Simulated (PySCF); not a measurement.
# One shape, several levels: SiN2H6O2 (SMILES N[Si](N)(O)O)

Wanted: a comparison of 3 runs (HF/def2-SVP, B3LYP/6-31G*, PBE/6-31+G*) of SiN2H6O2. 

The results are computed with PySCF 2.14.0.

### Step 1. The molecule

The species is SiN2H6O2 (11 atoms), meant as a singlet with charge 0. As SMILES, `N[Si](N)(O)O`. Geometry: relaxed at PBE0-D4/def2-TZVP. This is one conformer, not always the lowest.

Bond lengths: N1–Si2 1.699 Å, Si2–N3 1.697 Å, Si2–O4 1.647 Å, Si2–O5 1.648 Å, N1–H6 1.005 Å, N1–H7 1.005 Å, N3–H8 1.004 Å, N3–H9 1.004 Å, O4–H10 0.958 Å, O5–H11 0.958 Å. Some angles: N1–Si2–N3 112.2°, N1–Si2–O4 116.5°, N1–Si2–O5 101.6°, N3–Si2–O4 101.9°, N3–Si2–O5 115.2°, O4–Si2–O5 110.1°, Si2–N1–H6 122.6°, Si2–N1–H7 120.4°, Si2–N3–H8 122.0°, Si2–N3–H9 122.6°.

### Step 2. Energy and forces at HF/def2-SVP (run 1)

job.py

```python
from pyscf import gto

mol = gto.M(
    atom='''
N   -1.169000   0.968200   0.528400
Si   0.075700   0.030500  -0.149300
N    0.564900  -1.225600   0.880900
O    1.501200   0.802900  -0.441600
O   -0.608500  -0.453100  -1.568700
H   -1.020700   1.577900   1.313000
H   -1.968400   1.228300  -0.022700
H    1.533900  -1.432600   1.044000
H   -0.054900  -1.654600   1.543700
H    1.504400   1.391500  -1.197300
H   -0.293200  -1.290400  -1.910000
''',
    basis='def2-svp',
    charge=0,
    verbose=4,
    max_memory=1860,
)

myscf = mol.RHF()
myscf.conv_tol = 1e-10
myscf.kernel()
if not myscf.converged:
    myscf = myscf.newton().run(myscf.mo_coeff, myscf.mo_occ)

e_tot = myscf.e_tot
print(f'total energy: {e_tot:.8f} hartree')
grad = myscf.nuc_grad_method().kernel()
myscf.analyze()
```

Started as:

```bash
OMP_NUM_THREADS=1 python job.py
```

The program printed:

```text
PySCF version 2.14.0

[... 68 lines left out ...]
total energy: -550.92706139 hartree
[... 23 lines left out ...]
MO #4   energy= -15.5183263836111  occ= 2
[... 9 lines left out ...]
MO #14  energy= -0.745219421616953 occ= 2
[... 9 lines left out ...]
MO #24  energy= -0.411024590026812 occ= 2
[... 9 lines left out ...]
MO #34  energy= 0.363721264356232  occ= 0
[... 9 lines left out ...]
MO #44  energy= 0.891204596617372  occ= 0
[... 9 lines left out ...]
MO #54  energy= 1.18381660282329   occ= 0
[... 9 lines left out ...]
MO #64  energy= 1.51032603315669   occ= 0
[... 9 lines left out ...]
MO #74  energy= 1.99690422565998   occ= 0
[... 9 lines left out ...]
MO #84  energy= 2.59444009306446   occ= 0
[... 9 lines left out ...]
MO #94  energy= 3.30681829573221   occ= 0
[... 9 lines left out ...]
MO #104 energy= 4.1381815987175    occ= 0
[... 79 lines left out ...]
pop of  5 H 2py           0.00138
pop of  5 H 2pz           0.00168
pop of  6 H 1s            0.76553
pop of  6 H 2s            0.01068
pop of  6 H 2px           0.00169
pop of  6 H 2py           0.00083
pop of  6 H 2pz           0.00094
pop of  7 H 1s            0.76522
pop of  7 H 2s            0.01082
pop of  7 H 2px           0.00177
pop of  7 H 2py           0.00088
pop of  7 H 2pz           0.00075
pop of  8 H 1s            0.77024
pop of  8 H 2s            0.01062
pop of  8 H 2px           0.00074
pop of  8 H 2py           0.00117
pop of  8 H 2pz           0.00149
pop of  9 H 1s            0.65273
pop of  9 H 2s            0.01281
pop of  9 H 2px           0.00131
pop of  9 H 2py           0.00189
pop of  9 H 2pz           0.00198
pop of  10 H 1s           0.65042
pop of  10 H 2s           0.01291
pop of  10 H 2px          0.00148
pop of  10 H 2py          0.00219
pop of  10 H 2pz          0.00153
 ** Mulliken atomic charges  **
charge of    0N =     -0.74196
charge of    1Si =      1.52724
charge of    2N =     -0.74532
charge of    3O =     -0.78238
charge of    4O =     -0.78671
charge of    5H =      0.21174
charge of    6H =      0.22033
charge of    7H =      0.22055
charge of    8H =      0.21574
charge of    9H =      0.32927
charge of   10H =      0.33148
Dipole moment(X, Y, Z, Debye): -0.06830, -0.10781,  0.20349
```

Run time: 11 s. Hardware: 1 thread of Intel Xeon at 2.70GHz, shared host; peak memory 0.23 GiB.

### Step 3. Energy and forces at B3LYP/6-31G(d) (spherical functions) (run 2)

run.py

```python
from pyscf import gto, dft

mol = gto.M(
    atom='''
N     -2.209090     1.829633     0.998531
Si     0.143052     0.057637    -0.282136
N      1.067506    -2.316048     1.664660
O      2.836857     1.517261    -0.834503
O     -1.149898    -0.856235    -2.964413
H     -1.928843     2.981799     2.481210
H     -3.719737     2.321151    -0.042897
H      2.898651    -2.707222     1.972874
H     -0.103746    -3.126741     2.917170
H      2.842904     2.629554    -2.262569
H     -0.554068    -2.438503    -3.609377
''',
    verbose=4,
    max_memory=1860,
    basis='6-31g*',
    spin=0,
    unit='bohr',
)

mf = dft.RKS(mol, xc='b3lyp')
mf.grids.level = 5
mf.conv_tol = 1e-10
mf.kernel()
if not mf.converged:
    mf = mf.newton().run(mf.mo_coeff, mf.mo_occ)

e_tot = mf.e_tot
print('Final energy', e_tot)
grad = mf.nuc_grad_method().kernel()
mf.analyze()
```

Started as:

```bash
OMP_NUM_THREADS=1 python run.py
```

The program printed:

```text
PySCF version 2.14.0

[... 97 lines left out ...]
Two-electron Energy =                  472.634749356928808
[... 9 lines left out ...]
MO #6   energy= -5.2972838617155   occ= 2
[... 7 lines left out ...]
MO #14  energy= -0.552695300069691 occ= 2
[... 7 lines left out ...]
MO #22  energy= -0.315439795184544 occ= 2
[... 7 lines left out ...]
MO #30  energy= 0.155546008873951  occ= 0
[... 7 lines left out ...]
MO #38  energy= 0.380112479966171  occ= 0
[... 7 lines left out ...]
MO #46  energy= 0.840659055037815  occ= 0
[... 7 lines left out ...]
MO #54  energy= 1.01142978145093   occ= 0
[... 7 lines left out ...]
MO #62  energy= 1.23144419497217   occ= 0
[... 7 lines left out ...]
MO #70  energy= 1.7651021903274    occ= 0
[... 7 lines left out ...]
MO #78  energy= 2.20412493400809   occ= 0
[... 7 lines left out ...]
MO #86  energy= 2.71562291208134   occ= 0
[... 61 lines left out ...]
pop of  3 O 3dx2-y2       0.00253
pop of  4 O 1s            1.99995
pop of  4 O 2s            1.63482
pop of  4 O 3s            0.00384
pop of  4 O 2px           1.82757
pop of  4 O 2py           1.55572
pop of  4 O 2pz           1.70000
pop of  4 O 3px           0.00301
pop of  4 O 3py           0.00330
pop of  4 O 3pz           0.00342
pop of  4 O 3dxy          0.00272
pop of  4 O 3dyz          0.00171
pop of  4 O 3dz^2         0.00272
pop of  4 O 3dxz          0.00312
pop of  4 O 3dx2-y2       0.00223
pop of  5 H 1s            0.76816
pop of  5 H 2s            0.01156
pop of  6 H 1s            0.76112
pop of  6 H 2s            0.01199
pop of  7 H 1s            0.76056
pop of  7 H 2s            0.01211
pop of  8 H 1s            0.76389
pop of  8 H 2s            0.01194
pop of  9 H 1s            0.65759
pop of  9 H 2s            0.01327
pop of  10 H 1s           0.65552
pop of  10 H 2s           0.01341
 ** Mulliken atomic charges  **
charge of    0N =     -0.71899
charge of    1Si =      1.36456
charge of    2N =     -0.72028
charge of    3O =     -0.74003
charge of    4O =     -0.74414
charge of    5H =      0.22028
charge of    6H =      0.22689
charge of    7H =      0.22734
charge of    8H =      0.22417
charge of    9H =      0.32914
charge of   10H =      0.33107
Dipole moment(X, Y, Z, Debye): -0.06796, -0.10910,  0.23340
```

Run time: 39 s. Hardware: 1 thread of Intel Xeon at 2.70GHz, shared host; peak memory 0.85 GiB.

### Step 4. Energy and forces at PBE/6-31+G(d) (spherical functions) (run 3)

run.py

```python
from pyscf import gto, dft

molecule = gto.Mole()
molecule.atom = '''
N     -2.209090     1.829633     0.998531
Si     0.143052     0.057637    -0.282136
N      1.067506    -2.316048     1.664660
O      2.836857     1.517261    -0.834503
O     -1.149898    -0.856235    -2.964413
H     -1.928843     2.981799     2.481210
H     -3.719737     2.321151    -0.042897
H      2.898651    -2.707222     1.972874
H     -0.103746    -3.126741     2.917170
H      2.842904     2.629554    -2.262569
H     -0.554068    -2.438503    -3.609377
'''
molecule.verbose = 4
molecule.basis = '6-31+g*'
molecule.max_memory = 1860
molecule.unit = 'bohr'
molecule.build()

myscf = dft.RKS(molecule, xc='pbe')
myscf.conv_tol = 1e-10
myscf.grids.level = 5
myscf.kernel()
if not myscf.converged:
    myscf = myscf.newton().run(myscf.mo_coeff, myscf.mo_occ)

e_final = myscf.e_tot
print('E = %.10f Eh' % e_final)
grad = myscf.nuc_grad_method().kernel()
myscf.analyze()
```

Started as:

```bash
OMP_NUM_THREADS=1 python run.py
```

The program printed:

```text
PySCF version 2.14.0

[... 102 lines left out ...]
Nuclear Repulsion Energy =             265.986537345541194
[... 11 lines left out ...]
MO #6   energy= -5.08376669074912  occ= 2
[... 9 lines left out ...]
MO #16  energy= -0.448999410046231 occ= 2
[... 9 lines left out ...]
MO #26  energy= -0.0302135818797407 occ= 0
[... 9 lines left out ...]
MO #36  energy= 0.126091781738535  occ= 0
[... 9 lines left out ...]
MO #46  energy= 0.213985883216753  occ= 0
[... 9 lines left out ...]
MO #56  energy= 0.43275294092518   occ= 0
[... 9 lines left out ...]
MO #66  energy= 0.920931855605161  occ= 0
[... 9 lines left out ...]
MO #76  energy= 1.11126098958162   occ= 0
[... 9 lines left out ...]
MO #86  energy= 1.61071394942162   occ= 0
[... 9 lines left out ...]
MO #96  energy= 2.04456770379865   occ= 0
[... 9 lines left out ...]
MO #106 energy= 2.68849716822795   occ= 0
[... 81 lines left out ...]
pop of  4 O 4s            0.00278
pop of  4 O 2px           1.82287
pop of  4 O 2py           1.56131
pop of  4 O 2pz           1.68859
pop of  4 O 3px           0.00621
pop of  4 O 3py           0.00600
pop of  4 O 3pz           0.00567
pop of  4 O 4px           0.00169
pop of  4 O 4py           0.00115
pop of  4 O 4pz           0.00199
pop of  4 O 3dxy          0.00280
pop of  4 O 3dyz          0.00177
pop of  4 O 3dz^2         0.00247
pop of  4 O 3dxz          0.00280
pop of  4 O 3dx2-y2       0.00227
pop of  5 H 1s            0.75520
pop of  5 H 2s            0.01216
pop of  6 H 1s            0.74871
pop of  6 H 2s            0.01232
pop of  7 H 1s            0.74791
pop of  7 H 2s            0.01249
pop of  8 H 1s            0.75097
pop of  8 H 2s            0.01243
pop of  9 H 1s            0.64262
pop of  9 H 2s            0.01596
pop of  10 H 1s           0.64071
pop of  10 H 2s           0.01609
 ** Mulliken atomic charges  **
charge of    0N =     -0.73306
charge of    1Si =      1.33820
charge of    2N =     -0.73486
charge of    3O =     -0.74939
charge of    4O =     -0.75333
charge of    5H =      0.23265
charge of    6H =      0.23897
charge of    7H =      0.23960
charge of    8H =      0.23660
charge of    9H =      0.34142
charge of   10H =      0.34320
Dipole moment(X, Y, Z, Debye): -0.07625, -0.12654,  0.26388
```

Run time: 60 s. Hardware: 1 thread of Intel Xeon at 2.70GHz, shared host; peak memory 1.1 GiB.

### Step 5. The series

```tsv
run	level	integration grid	energy (Eh)	dipole moment (D)	HOMO energy (eV)	LUMO energy (eV)	wall time
1	HF/def2-SVP	–	-550.927061	0.24	-10.68	4.57	11 s
2	B3LYP/6-31G* (spherical functions)	5	-553.189728	0.27	-6.42	1.52	39 s
3	PBE/6-31+G* (spherical functions)	5	-552.747040	0.30	-5.68	-0.82	60 s
```

### Step 6. Results

| quantity | value |
| --- | --- |
| run 3: total energy | -552.74704 Eh |
| run 3: dipole moment | 0.30 D |
| run 3: HOMO energy | -5.68 eV |
| run 3: LUMO energy | -0.82 eV |
| run 3: HOMO–LUMO gap | 4.85 eV |
| run 3: largest force on an atom | 1.136 eV/Å |

**Reading.** The dipole moment (its size) runs from 0.24 D (HF/def2-SVP) to 0.30 D (PBE/6-31+G*). The two ends differ in method and basis. The HOMO–LUMO gap runs from 4.85 eV (PBE/6-31+G*) to 15.24 eV (HF/def2-SVP). Totals of different functionals can't be ranked against each other. All runs together took 1.8 min, the longest 60 s.
